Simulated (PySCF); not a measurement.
**Ti(C5H4Me)(OMe)3: NMR shifts and electronic excitations at several levels of theory**

Aim: compute the NMR shifts and electronic excitations of Ti(C5H4Me)(OMe)3 (`C[O][Ti+]1234([O]C)([O]C)<-[cH]5[cH]->1[cH]->2[c-]->3(C)[cH]->45`) at several levels, and see how far they spread and what each costs.

The runs use PySCF 2.14.0, with density-fitted response routines of our own; the level of theory stands in each step. All values are computed, except where a source is named. Atoms are numbered from 0 throughout.

## Step 1: The starting structure

29 atoms, charge 0, multiplicity 1; geometry from: GFN2-xTB. The atoms were then displaced at random by about 0.03 Å, so the start is not that level's minimum.

Bonds of the start (Å): Ti0–C1 2.30, Ti0–C3 2.30, Ti0–C4 2.29, Ti0–C5 2.38, Ti0–C6 2.33, Ti0–O14 1.67, Ti0–O19 1.88, Ti0–O24 1.72, C1–C2 1.50, C1–C3 1.52, C1–C6 1.38, C2–H7 1.02, C2–H8 1.14, C2–H9 1.14, C3–C4 1.43, C3–H10 0.98, C4–C5 1.41, C4–H11 1.13, C5–C6 1.42, C5–H12 1.14, C6–H13 1.15, O14–C15 1.41, C15–H16 1.11, C15–H17 1.11, C15–H18 1.05, O19–C20 1.38, C20–H21 1.15, C20–H22 1.14, C20–H23 1.09, O24–C25 1.36 and more.

## Step 2: Optimising the geometry at PBE0-D3(BJ)/def2-SVP

The job: settings as JSON, then the geometry in Å.

```
{"job": {"xc": "PBE0", "basis": "def2-SVP", "d3": "d3bj", "grid": 1, "maxiter": 40, "shake": 0.03, "kind": "geom"}, "charge": 0, "multiplicity": 1}
Ti     0.213580     0.241540    -0.016820
C     -0.092510    -1.019810     1.878400
C     -0.131130    -2.515350     1.897370
C      1.140730    -0.154970     2.054400
C      0.577280     1.158240     2.052580
C     -0.826950     1.176220     1.914560
C     -1.194670    -0.190440     1.788290
H     -0.627030    -2.899850     1.095900
H     -0.491560    -2.847310     2.927680
H      0.937660    -2.896810     1.860230
H      2.028090    -0.496780     2.294330
H      1.207110     2.052770     2.327520
H     -1.555900     2.052310     1.972080
H     -2.297140    -0.530180     1.762820
O      1.718770     0.641040    -0.614560
C      2.206060     1.411160    -1.691210
H      1.399530     1.983520    -2.187170
H      2.600650     0.692390    -2.442070
H      2.999320     2.037610    -1.394830
O     -0.835580     1.524400    -0.898640
C     -2.123080     1.457530    -1.379720
H     -2.337520     0.362240    -1.646470
H     -2.178250     2.134990    -2.299550
H     -2.772650     1.827450    -0.582140
O     -0.272550    -1.159100    -0.885100
C      0.038580    -1.406020    -2.187870
H     -0.057260    -0.634720    -2.814330
H     -0.528150    -2.253990    -2.530220
H      1.135060    -1.790240    -2.224930
```

The run is started by

```console
> OMP_NUM_THREADS=2 python probes_run.py task.json out
```

One launch serves the whole session: the jobs run in the order shown.

The log of the run:

```text
step   0  E = -1426.42685186  max force = 0.178276
step   1  E = -1426.50028286  max force = 0.021644
step   2  E = -1426.50538679  max force = 0.013374
step   3  E = -1426.50792265  max force = 0.007963
step   4  E = -1426.50882844  max force = 0.007904
step   5  E = -1426.50924640  max force = 0.007328
step   6  E = -1426.50959658  max force = 0.006142
step   7  E = -1426.50989202  max force = 0.003349
step   8  E = -1426.51011456  max force = 0.001740
step   9  E = -1426.51024384  max force = 0.001628
step  10  E = -1426.51033615  max force = 0.002359
step  11  E = -1426.51044651  max force = 0.002503
step  12  E = -1426.51059086  max force = 0.002036
step  13  E = -1426.51074054  max force = 0.002186
step  14  E = -1426.51092284  max force = 0.001988
step  15  E = -1426.51107760  max force = 0.002177
step  16  E = -1426.51121830  max force = 0.002108
step  17  E = -1426.51130711  max force = 0.001837
step  18  E = -1426.51138341  max force = 0.001517
step  19  E = -1426.51144766  max force = 0.001097
step  20  E = -1426.51150157  max force = 0.001306
step  21  E = -1426.51154333  max force = 0.000881
step  22  E = -1426.51157685  max force = 0.000698
step  23  E = -1426.51160858  max force = 0.000718
step  24  E = -1426.51164370  max force = 0.001196
step  25  E = -1426.51169312  max force = 0.001269
step  26  E = -1426.51177588  max force = 0.001875
step  27  E = -1426.51187858  max force = 0.002279
step  28  E = -1426.51181001  max force = 0.004048
step  29  E = -1426.51207070  max force = 0.001937
step  30  E = -1426.51217946  max force = 0.001575
step  31  E = -1426.51242698  max force = 0.002034
step  32  E = -1426.51247502  max force = 0.002253
step  33  E = -1426.51255901  max force = 0.001964
step  34  E = -1426.51265005  max force = 0.001941
step  35  E = -1426.51271753  max force = 0.002083
step  36  E = -1426.51279332  max force = 0.002263
step  37  E = -1426.51289985  max force = 0.001927
step  38  E = -1426.51309578  max force = 0.002039
step  39  E = -1426.51323373  max force = 0.002278
step  40  E = -1426.51338083  max force = 0.002353
optimisation not converged
```

It took 19 min on 2 threads of Intel Xeon 6975P-C, shared host; peak memory 2.4 GiB.

Along the way: (not every step is listed)

| step | energy from step 0 (eV) | largest force component (eV/Å) |
| --- | --- | --- |
| 0 | 0.0000 | 9.1673 |
| 1 | -1.9982 | 1.1130 |
| 2 | -2.1370 | 0.6877 |
| 3 | -2.2060 | 0.4095 |
| 4 | -2.2307 | 0.4064 |
| 5 | -2.2421 | 0.3768 |
| 6 | -2.2516 | 0.3158 |
| 7 | -2.2596 | 0.1722 |
| 8 | -2.2657 | 0.0895 |
| 10 | -2.2717 | 0.1213 |
| 12 | -2.2787 | 0.1047 |
| 14 | -2.2877 | 0.1022 |
| 16 | -2.2957 | 0.1084 |
| 18 | -2.3002 | 0.0780 |
| 20 | -2.3034 | 0.0672 |
| 22 | -2.3055 | 0.0359 |
| 24 | -2.3073 | 0.0615 |
| 26 | -2.3109 | 0.0964 |
| 28 | -2.3118 | 0.2082 |
| 30 | -2.3219 | 0.0810 |
| 32 | -2.3299 | 0.1159 |
| 34 | -2.3347 | 0.0998 |
| 35 | -2.3365 | 0.1071 |
| 36 | -2.3386 | 0.1164 |
| 37 | -2.3415 | 0.0991 |
| 38 | -2.3468 | 0.1048 |
| 39 | -2.3506 | 0.1171 |
| 40 | -2.3546 | 0.1210 |

Distances of close pairs at the start and the end, largest changes first:

| bond | before (Å) | after (Å) | change (Å) |
| --- | --- | --- | --- |
| Ti0–C15 | 2.853 | 3.062 | +0.208 |
| Ti0–C1 | 2.297 | 2.425 | +0.128 |
| Ti0–O14 | 1.668 | 1.787 | +0.119 |
| C3–H10 | 0.981 | 1.090 | +0.109 |
| C25–H26 | 0.998 | 1.106 | +0.107 |
| Ti0–O24 | 1.718 | 1.824 | +0.106 |
| C1–C3 | 1.517 | 1.417 | -0.099 |
| Ti0–C3 | 2.304 | 2.392 | +0.088 |

The next job starts from the end point, and lists it.

The optimisation stopped before it met its thresholds, so this geometry is not quite a stationary point, and what follows inherits that.

| at the end point | value |
| --- | --- |
| point group (found at 0.08 Å tolerance) | C1 |
| rotational constants (GHz, main isotopes) | 0.753, 0.659, 0.632 |
| dipole moment (D) | 1.28 |

## Step 3: NMR shieldings: PBE0/pcSseg-2+pcSseg-1

The job: settings as JSON, then the geometry in Å.

```
{"job": {"kind": "nmr", "xc": "PBE0", "basis": {"default": "pcSseg-1", "Ti": "pcSseg-2"}}, "charge": 0, "multiplicity": 1}
Ti     0.106980     0.230917    -0.284738
C     -0.456213    -1.249620     1.551860
C     -0.969270    -2.626749     1.297741
C      0.898896    -0.859034     1.691636
C      0.950505     0.544521     1.893579
C     -0.373975     1.034347     1.867873
C     -1.237494    -0.069722     1.643288
H     -1.116924    -2.767619     0.214704
H     -1.922904    -2.793035     1.818391
H     -0.253462    -3.384112     1.647621
H      1.765354    -1.515995     1.620064
H      1.851307     1.141931     2.028150
H     -0.677596     2.074932     1.972614
H     -2.322499    -0.019532     1.550250
O      1.749028     0.562188    -0.908374
C      3.097447     0.751368    -0.683776
H      3.325871     1.812811    -0.475872
H      3.681711     0.453345    -1.572572
H      3.460284     0.149413     0.171090
O     -0.927394     1.528212    -0.958009
C     -1.937040     2.453942    -0.801319
H     -2.455693     2.626672    -1.761386
H     -1.541311     3.429582    -0.461821
H     -2.696766     2.122534    -0.067299
O     -0.414776    -1.231982    -1.241394
C     -0.421148    -1.130129    -2.635764
H     -0.931241    -0.206911    -2.967341
H     -0.958041    -1.989025    -3.074969
H      0.606856    -1.115409    -3.043698
```

Method: GIAO PBE0/pcSseg-1 Ti:pcSseg-2 NMR shielding, non-relativistic, gas phase.

The log of the run:

```text
coarse grid: 109168 points
cycle   1  E = -1426.5842010022  dE =  1.918e+00  |g| = 1.437e+00  |ddm| = 4.888e+00
cycle   2  E = -1421.6067730533  dE =  4.977e+00  |g| = 6.264e+00  |ddm| = 3.123e+00
cycle   3  E = -1426.7462996431  dE = -5.140e+00  |g| = 1.044e+00  |ddm| = 2.196e+00
cycle   4  E = -1426.9166962469  dE = -1.704e-01  |g| = 5.208e-01  |ddm| = 1.206e+00
cycle   5  E = -1426.9663049755  dE = -4.961e-02  |g| = 9.516e-02  |ddm| = 3.232e-01
cycle   6  E = -1426.9683938693  dE = -2.089e-03  |g| = 2.729e-02  |ddm| = 1.122e-01
cycle   7  E = -1426.9685016395  dE = -1.078e-04  |g| = 1.626e-02  |ddm| = 2.763e-02
cycle   8  E = -1426.9685494166  dE = -4.778e-05  |g| = 4.162e-03  |ddm| = 1.284e-02
cycle   9  E = -1426.9685526582  dE = -3.242e-06  |g| = 9.618e-04  |ddm| = 3.524e-03
final grid: 233704 points
cycle  10  E = -1426.9684463995  dE =  6.786e-07  |g| = 2.505e-03  |ddm| = 4.642e-03
cycle  11  E = -1426.9684366315  dE =  9.768e-06  |g| = 7.668e-03  |ddm| = 5.025e-03
cycle  12  E = -1426.9684475220  dE = -1.089e-05  |g| = 5.134e-04  |ddm| = 3.789e-03
cycle  13  E = -1426.9684475827  dE = -6.068e-08  |g| = 7.382e-05  |ddm| = 4.527e-04
cycle  14  E = -1426.9684475839  dE = -1.189e-09  |g| = 1.845e-05  |ddm| = 6.984e-05
cycle  15  E = -1426.9684475839  dE = -4.457e-11  |g| = 1.339e-05  |ddm| = 2.238e-05
converged SCF energy = -1426.9684475839

GIAO shielding tensors (ppm)
atom      isotropic    diamagn.    paramagn.     s11        s22        s33       span
  0 Ti      99.382    1613.050   -1513.668    -96.840    183.911    211.076    307.917
  1 C       49.783     264.921    -215.138     -9.204      5.618    152.934    162.138
  2 C      168.623     245.487     -76.863    156.680    159.494    189.696     33.017
  3 C       66.927     256.584    -189.658      3.970     49.132    147.678    143.708
  4 C       68.297     258.376    -190.079      1.570     46.976    156.345    154.775
  5 C       68.112     257.948    -189.837      0.397     47.569    156.369    155.972
  6 C       67.452     256.164    -188.712      4.680     49.262    148.414    143.735
  7 H       28.190      30.890      -2.700     24.054     26.872     33.644      9.590
  8 H       29.292      28.139       1.153     23.983     27.869     36.023     12.040
  9 H       29.385      28.723       0.662     24.105     28.109     35.941     11.836
 10 H       25.513      35.759     -10.246     22.739     26.278     27.523      4.785
 11 H       25.245      34.905      -9.660     22.862     25.047     27.824      4.963
 12 H       25.224      34.790      -9.566     22.814     25.089     27.768      4.954
 13 H       25.517      35.792     -10.275     22.712     26.321     27.519      4.807
 14 O       55.734     404.683    -348.948   -187.164     78.554    275.813    462.976
 15 C      118.547     242.610    -124.063     82.825     92.865    179.952     97.127
 16 H       27.233      29.055      -1.822     24.460     24.780     32.460      8.000
 17 H       27.456      27.876      -0.421     23.576     25.342     33.449      9.873
 18 H       27.138      30.793      -3.654     24.019     26.160     31.235      7.215
 19 O       56.459     404.543    -348.084   -188.486     79.709    278.154    466.640
 20 C      119.556     242.542    -122.987     84.779     93.309    180.579     95.800
 21 H       27.457      27.786      -0.329     23.562     25.346     33.463      9.902
 22 H       27.249      29.072      -1.823     24.442     24.817     32.488      8.045
 23 H       27.126      30.719      -3.593     23.964     26.139     31.274      7.311
 24 O      -28.879     401.669    -430.547   -422.963     80.801    255.526    678.489
 25 C      119.823     243.321    -123.497     89.934     95.091    174.444     84.510
 26 H       26.923      30.147      -3.224     24.342     26.850     29.577      5.234
 27 H       27.488      28.195      -0.707     23.467     25.502     33.495     10.028
 28 H       27.089      29.543      -2.454     24.430     26.142     30.694      6.264
```

Wall time 1.7 min (2 threads of Intel Xeon 6975P-C, shared host); peak memory 2.8 GiB.

The references, computed at this level on geometries of the same kind, shield at (ppm): 1H TMS 31.27, 13C TMS 184.4, 17O H2O 334.6, 49Ti TiCl4 -940. Their shielding less the atom's gives the shift. The references are single molecules in the gas phase, so shifts against H2O, NH3, PH3, H3PO4 or CFCl3 are not on the usual liquid scales and can be off by tens of ppm. Atoms listed in one row are averaged.

| atoms | environment | σ (ppm) | δ (ppm) |
| --- | --- | --- | --- |
| C1 | carbon bonded to 3 C, Ti | 49.8 | 134.6 |
| C3, C6 | carbon bonded to 2 C, Ti, H | 67.2 | 117.2 |
| C4, C5 | carbon bonded to 2 C, Ti, H | 68.2 | 116.2 |
| C15, C20, C25 | carbon bonded to O, 3 H | 119.3 | 65.1 |
| C2 | carbon bonded to C, 3 H | 168.6 | 15.8 |
| H11, H12 | hydrogen on a carbon bonded to 2 C, Ti | 25.23 | 6.03 |
| H10, H13 | hydrogen on a carbon bonded to 2 C, Ti | 25.52 | 5.75 |
| H16, H17, H18, H21, H22 and 4 more | hydrogen on a carbon bonded to O | 27.24 | 4.03 |
| H7, H8, H9 | hydrogen on a carbon bonded to C | 28.96 | 2.31 |
| Ti0 | Ti bonded to 5 C, 3 O | 99 | -1040 |
| O14, O19, O24 | oxygen bonded to C, Ti | 27.8 | 306.8 |

Charges from the same density, by scheme (e):

| atoms | Mulliken | IAO | Hirshfeld | ESP fit |
| --- | --- | --- | --- | --- |
| Ti0 | 1.15 | 1.37 | 0.54 | 0.79 |
| C1 | -0.32 | -0.03 | 0.00 | 0.27 |
| C2 | -0.11 | -0.42 | -0.11 | -0.59 |
| C3, C6 | -0.12 | -0.25 | -0.07 | -0.30 |
| C4, C5 | -0.11 | -0.23 | -0.07 | -0.18 |
| O14, O19, O24 | -0.63 | -0.55 | -0.25 | -0.32 |
| C15, C20, C25 | -0.02 | -0.18 | -0.04 | -0.23 |

Mayer bond orders: Ti0–C1 0.23, Ti0–C3 0.27, Ti0–C4 0.29, Ti0–C5 0.30, Ti0–C6 0.28, Ti0–O14 0.97, Ti0–O19 0.96, Ti0–O24 0.96, C1–C2 1.10, C1–C3 1.26, C1–C6 1.25, C3–C4 1.25, C4–C5 1.27, C5–C6 1.24, O14–C15 0.95, O19–C20 0.96, O24–C25 0.94.

With diffuse functions Mulliken charges and Mayer bond orders lose their meaning; the other schemes are steadier.

Ring of atoms C1, C3, C4, C5, C6: NICS(0) -18.8, NICS(1) -18.3, NICS(1)zz -10.9 ppm (means of both faces; NICS(1) differs between them: -25.3 and -11.4).

The two faces differ (NICS(1)zz 5.6 and -27.4 ppm, in the same order).

Orbitals, density, ELF and potential are computed afterwards from the orbital file.

Frontier orbitals at PBE0/pcSseg-2+pcSseg-1, with the share of their density that lies nearest to each atom:

| orbital | energy (eV) | lies on |
| --- | --- | --- |
| HOMO | -6.80 | C1 23 %; C4, C5 about 16 % each; O24 11 % |
| LUMO | -0.65 | Ti0 71 % |

ELF in a plane through or near 8 of the atoms.

Ten even steps from ' ' (0.00) to '@' (1.00):
```
                                                        
                                                        
                  --++--                                
                ++@@@@@@--                              
                **@@@@@@++....                          
                  ==****::..                            
                  ..==##++::                            
                ::##%%==%%##::                          
                ..++####--..    ..      ..**@@##        
                      ::++==##..::::::--##@@@@@@##      
              ..++##**::##++**..==++##==::@@@@@@++      
                --##==%%::    ::==--++++++%%--..        
            --====%%####--  ..--::    ##@@@@@@--        
            --##::..++::    ..****::  --@@@@@@::        
            --****##@@%%    ..##%%==    ::--            
              ....==%%%%..    ..::                      
                    ::..                                
                                                        
                                                        
                                                        
```
The map spans 12.9 Å across and 12.5 Å up, centred on the molecule. Atoms in the plane (x, y in Å): Ti0 (-0.4, 0.1), C2 (3.0, -0.6), H8 (3.8, 0.1), H9 (3.4, -1.6), O14 (-1.7, -1.1), C15 (-2.4, -2.2), O19 (-1.1, 1.7), H21 (-1.6, 3.7).

log10 of the density (e/Å³) in the same plane.

Ten even steps from ' ' (-4.0) to '@' (1.8):
```
                                                        
                  ........                              
              ..::------::::..                          
            ..::--++++++==----::..                      
            ..--==**##**++==----..                      
            ..::==++****++++==--::....                  
            ..::--++**##**++==--::::::::..              
              ::==**##%%##**++====------::::::::..      
              ::--++**##****++++==============--::..    
            ..::--==++**%%@@##**++++++********++--::    
          ..::--++******%%%%##++++****##%%##**++--::    
        ..::--==**##@@##**++++++++++**####**++==--::    
      ..::--++++**####**++====++++++++******++==::..    
      ..::--++**####**++==--==++++==--==++++==--..      
      ..::--++********++==----======--------::..        
        ..::--====++++==--::::::::::......              
          ..::::::------::........                      
                  ......                                
                                                        
                                                        
```
The map spans 12.9 Å across and 12.5 Å up, centred on the molecule. Atoms in the plane (x, y in Å): Ti0 (-0.4, 0.1), C2 (3.0, -0.6), H8 (3.8, 0.1), H9 (3.4, -1.6), O14 (-1.7, -1.1), C15 (-2.4, -2.2), O19 (-1.1, 1.7), H21 (-1.6, 3.7).

On the surface of density 0.002 e/bohr³ the electrostatic potential runs from -1.34 V near O19 to 0.96 V near H11.

## Step 4: Ultraviolet spectrum: PBE0/def2-SVPD

Same as in step 3 but for these lines:

```diff
@@ -1,2 +1,2 @@
-{"job": {"kind": "nmr", "xc": "PBE0", "basis": {"default": "pcSseg-1", "Ti": "pcSseg-2"}}, "charge": 0, "multiplicity": 1}
+{"job": {"kind": "uv", "xc": "PBE0", "basis": "def2-SVPD", "ip": false, "nstates": 15}, "charge": 0, "multiplicity": 1}
 Ti     0.106980     0.230917    -0.284738
```

Method: TDDFT PBE0/def2-SVPD, vertical, gas phase, core orbitals frozen in the response.

The log of the run:

```text
coarse grid: 109168 points
cycle   1  E = -1426.1542368456  dE =  1.807e+00  |g| = 1.340e+00  |ddm| = 1.204e+01
cycle   2  E = -1421.8395964690  dE =  4.315e+00  |g| = 5.436e+00  |ddm| = 7.364e+00
cycle   3  E = -1426.3125277152  dE = -4.473e+00  |g| = 9.586e-01  |ddm| = 6.045e+00
cycle   4  E = -1426.4619458279  dE = -1.494e-01  |g| = 5.232e-01  |ddm| = 2.999e+00
cycle   5  E = -1426.5205655454  dE = -5.862e-02  |g| = 9.892e-02  |ddm| = 1.058e+00
cycle   6  E = -1426.5228676369  dE = -2.302e-03  |g| = 2.833e-02  |ddm| = 2.942e-01
cycle   7  E = -1426.5229898405  dE = -1.222e-04  |g| = 1.735e-02  |ddm| = 8.338e-02
cycle   8  E = -1426.5230487614  dE = -5.892e-05  |g| = 3.905e-03  |ddm| = 3.312e-02
cycle   9  E = -1426.5230518933  dE = -3.132e-06  |g| = 8.978e-04  |ddm| = 1.233e-02
final grid: 233704 points
cycle  10  E = -1426.5229508527  dE =  9.524e-08  |g| = 1.979e-03  |ddm| = 4.669e-02
cycle  11  E = -1426.5229447156  dE =  6.137e-06  |g| = 5.682e-03  |ddm| = 1.450e-02
cycle  12  E = -1426.5229516282  dE = -6.913e-06  |g| = 5.590e-04  |ddm| = 1.095e-02
cycle  13  E = -1426.5229517042  dE = -7.604e-08  |g| = 9.053e-05  |ddm| = 1.621e-03
cycle  14  E = -1426.5229517061  dE = -1.890e-09  |g| = 2.530e-05  |ddm| = 3.288e-04
cycle  15  E = -1426.5229517062  dE = -8.913e-11  |g| = 1.686e-05  |ddm| = 8.330e-05
converged SCF energy = -1426.5229517062

Static polarisability (au): isotropic 153.407, principal 148.771 152.600 158.850

Singlet excitations
state   eV       nm        f      main configurations
  1   4.5708    271.3   0.00816   H->L 0.82, H->L+1 0.11
  2   4.6743    265.2   0.00525   H-1->L 0.88
  3   4.7683    260.0   0.00101   H->L+2 0.42, H->L+1 0.31, H-1->L+1 0.13
  4   4.8366    256.3   0.01431   H->L+1 0.41, H->L+2 0.38, H->L 0.13
  5   4.9092    252.6   0.00226   H-2->L 0.63, H-1->L+1 0.20
  6   4.9527    250.3   0.01262   H-1->L+1 0.34, H-2->L 0.24, H-1->L+2 0.14
  7   5.0910    243.5   0.02287   H-1->L+2 0.54, H-1->L+1 0.21, H-2->L+2 0.12
  8   5.2989    234.0   0.02970   H-2->L+1 0.52, H-2->L+2 0.24
  9   5.3682    231.0   0.03200   H-2->L+2 0.47, H-2->L+1 0.23, H-1->L+2 0.12
 10   5.4517    227.4   0.00023   H-3->L 0.97
 11   5.5680    222.7   0.00458   H-4->L 0.86, H-5->L 0.09
 12   5.7143    217.0   0.00280   H-3->L+1 0.42, H-4->L+1 0.18, H->L+4 0.14
 13   5.7377    216.1   0.00176   H->L+4 0.45, H-3->L+1 0.19, H-4->L+2 0.10
 14   5.7653    215.1   0.00146   H-4->L+2 0.34, H-3->L+2 0.28, H->L+4 0.20
 15   5.7938    214.0   0.00531   H-3->L+2 0.25, H-4->L+1 0.19, H-5->L+2 0.17

Triplet excitations (Tamm-Dancoff, eV): 4.2770 4.4426 4.4669 4.5112
```

Wall time 2.7 min (2 threads of Intel Xeon 6975P-C, shared host); peak memory 3.3 GiB.

The orbitals next to the gap, with their largest atomic shares:

| orbital | eV | atoms |
| --- | --- | --- |
| HOMO−3 | -7.85 | O14 19 %, O19 18 %, O24 14 % |
| HOMO−2 | -7.33 | O24 30 %, O14 19 %, O19 17 % |
| HOMO−1 | -7.06 | C3 18 %, C6 16 %, Ti0 10 % |
| HOMO | -6.85 | C1 20 %, C4 16 %, C5 15 % |
| LUMO | -0.75 | Ti0 71 %, O19 6 %, O24 4 % |
| LUMO+1 | -0.57 | Ti0 65 %, C3 7 %, O19 7 % |
| LUMO+2 | -0.55 | Ti0 62 %, C6 7 %, O14 7 % |

With each of the 15 states as a Gaussian band of 0.4 eV half-width at 1/e, the curve within the window shown has maxima at 237 nm (ε 4,000) L/(mol cm). Beyond the last state computed it falls off for lack of states. The curve at chosen wavelengths:

nm, ε (L/mol/cm) and a bar:
```
      203        338 ##
      207        615 ####
      212       1126 ########
      216       1666 ############
      220       2282 #################
      225       3046 #######################
      229       3541 ###########################
      233       3855 #############################
      238       3962 ##############################
      242       3846 #############################
      246       3602 ###########################
      251       3190 ########################
      255       2819 #####################
      259       2442 ##################
      263       2073 ###############
      268       1643 ############
      272       1333 ##########
      276       1059 ########
      281        770 #####
      285        583 ####
      289        431 ###
      294        287 ##
      298        203 #
      302        140 #
      307         86 
      311         57
```

Leading natural transition orbitals of singlet state 9: the hole lies on O14, O19, O24 about 24 % each; the particle on Ti0 65 %; O24 7 %.

Leading natural transition orbitals of singlet state 1: the hole lies on C1 25 %; C4 18 %; C5 14 %; the particle on Ti0 75 %.

Further results of this job:

| property | computed |
| --- | --- |
| dipole moment (D) | 1.28 |
| polarisability (Å³) | 22.73 |
| HOMO–LUMO gap (eV) | 6.10 |
| −ε(HOMO) (eV) | 6.85 |

(Continued in part 2 of 2.)
